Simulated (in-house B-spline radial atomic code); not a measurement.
# Fr⁷³⁺: excited configurations in jj coupling

Wanted: excitation energies of Fr⁷³⁺ as differences of total energies (ΔSCF).

Method: Dirac-Hartree-Fock, average of configuration, Fermi nucleus, basis-set limit. Code: in-house B-spline radial atomic code version 1.

### 1 The atom as given

| Property | Result |
| --- | --- |
| element | francium (Z = 87) |
| charge | +73 |
| electrons | 14 |
| configuration | 1s2 2s2 2p6 3s2 3p-2 |
| Hamiltonian | Dirac-Coulomb |
| nucleus | Fermi, rms radius 5.695 fm |

In configurations, a minus sign after the shell means j = l − 1/2 and a plus sign j = l + 1/2; the count of electrons follows.

The run's settings:

```ini
Z = 87
electrons = 14.0
configuration = 1s2 2s2 2p6 3s2 3p-2
hamiltonian = dirac
method = hf
spin_polarised = False
nucleus = fermi
rms_radius = 5.6951
mass_number = 223
atomic_mass = 223.019734241
speed_of_light = 137.035999084
```

From the earlier run of the reference: total energy -17464.967133 hartree. Levels, eight at most:

| orbital | occupation | energy (eV) | <r> (bohr) |
| --- | --- | --- | --- |
| 1s1/2 | 2 | -108525.3 | 0.01479 |
| 2s1/2 | 2 | -25164.9 | 0.06072 |
| 2p1/2 | 2 | -24515.5 | 0.04949 |
| 2p3/2 | 4 | -21509.0 | 0.05874 |
| 3s1/2 | 2 | -10135.3 | 0.1486 |
| 3p1/2 | 2 | -9914.01 | 0.1388 |

### 2 1s2 2s2 2p6 3s2 3p+1 7d+1

The settings differ from step 1 so:

```diff
@@ -2,3 +2,3 @@
 electrons = 14.0
-configuration = 1s2 2s2 2p6 3s2 3p-2
+configuration = 1s2 2s2 2p6 3s2 3p+1 7d+1
 hamiltonian = dirac
```

Main fields of the result record, rounded:

```text
{
  "status": "converged",
  "scf [iteration, energy, orbital gradient]": [
    [1, -17080.3259063, 15.7],
    [2, -17128.057246, 0.564],
    [3, -17128.10554, 0.272],
    [4, -17128.1167758, 0.132],
    [5, -17128.1201757, 0.00444],
    [6, -17128.1201801, 1.53e-05],
    [7, -17128.1201801, 5.87e-08]
  ],
  "energy [hartree]": {"total": -17128.1201801, "kinetic": 21337.4798156, "nuclear": -39575.9546271, "coulomb": 1291.9220514, "exact_exchange": -181.56742006},
  "breit [hartree]": {"gaunt": 25.90945, "retardation": -2.28893, "frequency_dependence": -0.6357497},
  "qed [hartree]": {"self_energy": 26.2678, "uehling": -6.099065, "wichmann_kroll": 0.3031706},
  "recoil [hartree]": 0.03077297,
  "total_with_corrections [hartree]": -17084.6327334,
  "orbitals [hartree, bohr; first row names the columns]": [
    ["name", "occ", "eps", "<r>"],
    ["1s1/2", 2.0, -3997.9406, 0.01479],
    ["2s1/2", 2.0, -932.01365, 0.060634],
    ["2p1/2", 2.0, -907.73142, 0.049499],
    ["2p3/2", 4.0, -797.92928, 0.058644],
    ["3s1/2", 2.0, -376.91336, 0.14814],
    ["3p3/2", 1.0, -339.67593, 0.15172],
    ["7d5/2", 1.0, -57.174412, 0.92902]
  ],
  "sum_r [bohr^k]": {"-1": 454.9899, "1": 1.861442, "2": 1.080474},
  "energy_minus_base [hartree]": 336.846953,
  "energy_minus_base_with_corrections [hartree]": 335.784967
}
```

Wall time 0.32 s (1 thread, shared host).

energy_minus_base is the energy less that of the reference run.

### 3 Configuration 1s2 2s2 2p6 3s2 3p+1 7f+1

The settings differ from step 2 so:

```diff
@@ -2,3 +2,3 @@
 electrons = 14.0
-configuration = 1s2 2s2 2p6 3s2 3p+1 7d+1
+configuration = 1s2 2s2 2p6 3s2 3p+1 7f+1
 hamiltonian = dirac
```

Result record:

```text
{
  "status": "converged",
  "scf [iteration, energy, orbital gradient]": [
    [1, -17079.625878, 15.7],
    [2, -17127.3710139, 0.564],
    [3, -17127.4193141, 0.272],
    [4, -17127.4305508, 0.131],
    [5, -17127.4339509, 0.00444],
    [6, -17127.4339553, 1.52e-05],
    [7, -17127.4339553, 5.47e-08]
  ],
  "energy [hartree]": {"total": -17127.4339553, "kinetic": 21336.405063, "nuclear": -39574.4090551, "coulomb": 1292.07038845, "exact_exchange": -181.500351697},
  "breit [hartree]": {"gaunt": 25.89746, "retardation": -2.285256, "frequency_dependence": -0.6355019},
  "qed [hartree]": {"self_energy": 26.26715, "uehling": -6.099134, "wichmann_kroll": 0.3031739},
  "recoil [hartree]": 0.03079876,
  "total_with_corrections [hartree]": -17083.9552683,
  "orbitals [hartree, bohr; first row names the columns]": [
    ["name", "occ", "eps", "<r>"],
    ["1s1/2", 2.0, -3997.9593, 0.01479],
    ["2s1/2", 2.0, -931.99807, 0.060632],
    ["2p1/2", 2.0, -907.73071, 0.049497],
    ["2p3/2", 4.0, -797.91206, 0.058642],
    ["3s1/2", 2.0, -376.86252, 0.14814],
    ["3p3/2", 1.0, -339.62634, 0.15172],
    ["7f7/2", 1.0, -56.488164, 0.90011]
  ],
  "sum_r [bohr^k]": {"-1": 454.9721, "1": 1.8325, "2": 1.025339},
  "energy_minus_base [hartree]": 337.533178,
  "energy_minus_base_with_corrections [hartree]": 336.462432
}
```

Run time: 0.32 s. Hardware: 1 thread, shared host.

### 4 Configuration 1s2 2s2 2p-2 2p+3 3s2 3p-1 3p+1 6p+1

The settings differ from step 3 so:

```diff
@@ -2,3 +2,3 @@
 electrons = 14.0
-configuration = 1s2 2s2 2p6 3s2 3p+1 7f+1
+configuration = 1s2 2s2 2p-2 2p+3 3s2 3p-1 3p+1 6p+1
 hamiltonian = dirac
```

Result record:

```text
{
  "status": "converged",
  "scf [iteration, energy, orbital gradient]": [
    [1, -16678.7713568, 17.4],
    [2, -16724.9482005, 2.4],
    [3, -16724.9835882, 0.99],
    [4, -16724.9928219, 0.395],
    [5, -16724.9965013, 0.0956],
    [6, -16724.9965328, 0.00144],
    [7, -16724.9965331, 0.00799],
    [8, -16724.9965334, 0.00051],
    [9, -16724.9965334, 0.000245],
    [10, -16724.9965334, 2.81e-05],
    [11, -16724.9965334, 6.84e-07]
  ],
  "energy [hartree]": {"total": -16724.9965334, "kinetic": 21012.2774421, "nuclear": -38784.6585618, "coulomb": 1209.9112331, "exact_exchange": -162.526646854},
  "breit [hartree]": {"gaunt": 24.80311, "retardation": -2.11142, "frequency_dependence": -0.4749462},
  "qed [hartree]": {"self_energy": 26.16418, "uehling": -6.121352, "wichmann_kroll": 0.3043127},
  "recoil [hartree]": 0.03029918,
  "total_with_corrections [hartree]": -16682.4023533,
  "orbitals [hartree, bohr; first row names the columns]": [
    ["name", "occ", "eps", "<r>"],
    ["1s1/2", 2.0, -4006.9795, 0.014786],
    ["2s1/2", 2.0, -936.6692, 0.060491],
    ["2p1/2", 2.0, -914.7061, 0.049311],
    ["2p3/2", 3.0, -803.83774, 0.058397],
    ["3s1/2", 2.0, -378.53276, 0.14755],
    ["3p1/2", 1.0, -371.32829, 0.13748],
    ["3p3/2", 1.0, -339.40757, 0.15232],
    ["6p3/2", 1.0, -81.587667, 0.67714]
  ],
  "sum_r [bohr^k]": {"-1": 445.8949, "1": 1.686415, "2": 0.6430596},
  "energy_minus_base [hartree]": 739.9706,
  "energy_minus_base_with_corrections [hartree]": 738.015347
}
```

Run time: 0.41 s. Hardware: 1 thread, shared host.

### 5 Configuration 1s2 2s2 2p-2 2p+3 3s2 3p-1 3p+1 7p-1

The settings differ from step 4 so:

```diff
@@ -2,3 +2,3 @@
 electrons = 14.0
-configuration = 1s2 2s2 2p-2 2p+3 3s2 3p-1 3p+1 6p+1
+configuration = 1s2 2s2 2p-2 2p+3 3s2 3p-1 3p+1 7p-1
 hamiltonian = dirac
```

Result record:

```text
{
  "status": "converged",
  "scf [iteration, energy, orbital gradient]": [
    [1, -16659.179919, 17.5],
    [2, -16705.3683738, 1.97],
    [3, -16705.406062, 0.856],
    [4, -16705.4151444, 0.371],
    [5, -16705.4181075, 0.0559],
    [6, -16705.4181135, 0.00211],
    [7, -16705.4181137, 0.0022],
    [8, -16705.4181138, 8.01e-05],
    [9, -16705.4181138, 5.21e-05],
    [10, -16705.4181138, 5.83e-06],
    [11, -16705.4181138, 2.51e-07]
  ],
  "energy [hartree]": {"total": -16705.4181138, "kinetic": 20996.9734198, "nuclear": -38743.8097541, "coulomb": 1203.89793413, "exact_exchange": -162.479713671},
  "breit [hartree]": {"gaunt": 24.80053, "retardation": -2.106413, "frequency_dependence": -0.4693544},
  "qed [hartree]": {"self_energy": 26.16107, "uehling": -6.12254, "wichmann_kroll": 0.3043776},
  "recoil [hartree]": 0.03025683,
  "total_with_corrections [hartree]": -16662.8201883,
  "orbitals [hartree, bohr; first row names the columns]": [
    ["name", "occ", "eps", "<r>"],
    ["1s1/2", 2.0, -4007.4672, 0.014786],
    ["2s1/2", 2.0, -937.13955, 0.06049],
    ["2p1/2", 2.0, -915.20742, 0.049308],
    ["2p3/2", 3.0, -804.29962, 0.058396],
    ["3s1/2", 2.0, -378.94752, 0.14754],
    ["3p1/2", 1.0, -371.10718, 0.13838],
    ["3p3/2", 1.0, -341.25619, 0.15113],
    ["7p1/2", 1.0, -61.214331, 0.90121]
  ],
  "sum_r [bohr^k]": {"-1": 445.4253, "1": 1.910149, "2": 1.038035},
  "energy_minus_base [hartree]": 759.549019,
  "energy_minus_base_with_corrections [hartree]": 757.597512
}
```

Run time: 0.41 s. Hardware: 1 thread, shared host.

### 6 Run with 1s2 2s2 2p-2 2p+3 3s2 3p+2 7s1

The settings differ from step 5 so:

```diff
@@ -2,3 +2,3 @@
 electrons = 14.0
-configuration = 1s2 2s2 2p-2 2p+3 3s2 3p-1 3p+1 7p-1
+configuration = 1s2 2s2 2p-2 2p+3 3s2 3p+2 7s1
 hamiltonian = dirac
```

Result record:

```text
{
  "status": "converged",
  "scf [iteration, energy, orbital gradient]": [
    [1, -16629.082673, 16.2],
    [2, -16675.6679627, 0.362],
    [3, -16675.6987402, 0.176],
    [4, -16675.7059955, 0.0854],
    [5, -16675.7082321, 0.00271],
    [6, -16675.708234, 1.25e-05],
    [7, -16675.708234, 4.58e-08]
  ],
  "energy [hartree]": {"total": -16675.7082339, "kinetic": 20886.836978, "nuclear": -38596.0754773, "coulomb": 1197.5309299, "exact_exchange": -164.00066453},
  "breit [hartree]": {"gaunt": 24.48616, "retardation": -2.104039, "frequency_dependence": -0.5228408},
  "qed [hartree]": {"self_energy": 26.19303, "uehling": -6.113371, "wichmann_kroll": 0.3037784},
  "recoil [hartree]": 0.03055832,
  "total_with_corrections [hartree]": -16633.4349617,
  "orbitals [hartree, bohr; first row names the columns]": [
    ["name", "occ", "eps", "<r>"],
    ["1s1/2", 2.0, -4008.8069, 0.014785],
    ["2s1/2", 2.0, -937.80686, 0.06047],
    ["2p1/2", 2.0, -915.47931, 0.049312],
    ["2p3/2", 3.0, -805.13283, 0.058308],
    ["3s1/2", 2.0, -379.26059, 0.14749],
    ["3p3/2", 2.0, -341.45194, 0.15112],
    ["7s1/2", 1.0, -61.168248, 0.9063]
  ],
  "sum_r [bohr^k]": {"-1": 443.7272, "1": 1.927574, "2": 1.048172},
  "energy_minus_base [hartree]": 789.258899,
  "energy_minus_base_with_corrections [hartree]": 786.982738
}
```

Run time: 0.27 s. Hardware: 1 thread, shared host.

### 7 1s2 2s2 2p6 3s2 3p+2

The settings differ from step 6 so:

```diff
@@ -2,3 +2,3 @@
 electrons = 14.0
-configuration = 1s2 2s2 2p-2 2p+3 3s2 3p+2 7s1
+configuration = 1s2 2s2 2p6 3s2 3p+2
 hamiltonian = dirac
```

Result record:

```text
{
  "status": "converged",
  "scf [iteration, energy, orbital gradient]": [
    [1, -17359.2254139, 15.6],
    [2, -17406.2582163, 0.55],
    [3, -17406.3066861, 0.265],
    [4, -17406.3179483, 0.128],
    [5, -17406.3213504, 0.00446],
    [6, -17406.321355, 1.45e-05],
    [7, -17406.321355, 5.15e-08]
  ],
  "energy [hartree]": {"total": -17406.321355, "kinetic": 21632.02031, "nuclear": -40223.485872, "coulomb": 1371.6204064, "exact_exchange": -186.476199309},
  "breit [hartree]": {"gaunt": 26.39654, "retardation": -2.382986, "frequency_dependence": -0.6767499},
  "qed [hartree]": {"self_energy": 26.32362, "uehling": -6.096618, "wichmann_kroll": 0.3030916},
  "recoil [hartree]": 0.03098344,
  "total_with_corrections [hartree]": -17362.4234711,
  "orbitals [hartree, bohr; first row names the columns]": [
    ["name", "occ", "eps", "<r>"],
    ["1s1/2", 2.0, -3990.7285, 0.014791],
    ["2s1/2", 2.0, -926.02109, 0.060681],
    ["2p1/2", 2.0, -901.41016, 0.049546],
    ["2p3/2", 4.0, -792.0053, 0.058697],
    ["3s1/2", 2.0, -373.02332, 0.14857],
    ["3p3/2", 2.0, -335.39488, 0.15231]
  ],
  "sum_r [bohr^k]": {"-1": 462.4327, "1": 1.086572, "2": 0.1367297},
  "energy_minus_base [hartree]": 58.6457783,
  "energy_minus_base_with_corrections [hartree]": 57.9942288
}
```

Wall time 0.2 s (1 thread, shared host).

### 8 The excitation energies

| net move | configuration | energy above the reference (eV) | with Breit, QED, recoil (eV) | largest <r> (bohr) |
| --- | --- | --- | --- | --- |
| 2×3p1/2 → 2×3p3/2 | 1s2 2s2 2p6 3s2 3p+2 | 1595.83 | 1578.10 | 0.152 |
| 2×3p1/2 → 3p3/2, 7d5/2 | 1s2 2s2 2p6 3s2 3p+1 7d+1 | 9166.07 | 9137.17 | 0.929 |
| 2×3p1/2 → 3p3/2, 7f7/2 | 1s2 2s2 2p6 3s2 3p+1 7f+1 | 9184.75 | 9155.61 | 0.900 |
| 2p3/2, 3p1/2 → 3p3/2, 6p3/2 | 1s2 2s2 2p-2 2p+3 3s2 3p-1 3p+1 6p+1 | 20135.6 | 20082.4 | 0.677 |
| 2p3/2, 3p1/2 → 3p3/2, 7p1/2 | 1s2 2s2 2p-2 2p+3 3s2 3p-1 3p+1 7p-1 | 20668.4 | 20615.3 | 0.901 |
| 2p3/2, 2×3p1/2 → 2×3p3/2, 7s | 1s2 2s2 2p-2 2p+3 3s2 3p+2 7s1 | 21476.8 | 21414.9 | 0.906 |

At the bottom stands 2×3p1/2 → 2×3p3/2 (1595.83 eV), at the top 2p3/2, 2×3p1/2 → 2×3p3/2, 7s (21476.8 eV). Koopmans' estimate of the ionisation threshold is 9914.01 eV; 3 configurations exceed it by over 2 % and could autoionise. Two partly filled shells share a symmetry and can mix in the average, which may lower the energy, for: 2p3/2, 3p1/2 → 3p3/2, 6p3/2; 2p3/2, 3p1/2 → 3p3/2, 7p1/2; 2p3/2, 2×3p1/2 → 2×3p3/2, 7s. These are averages over configurations, without correlation, not spectroscopic levels.
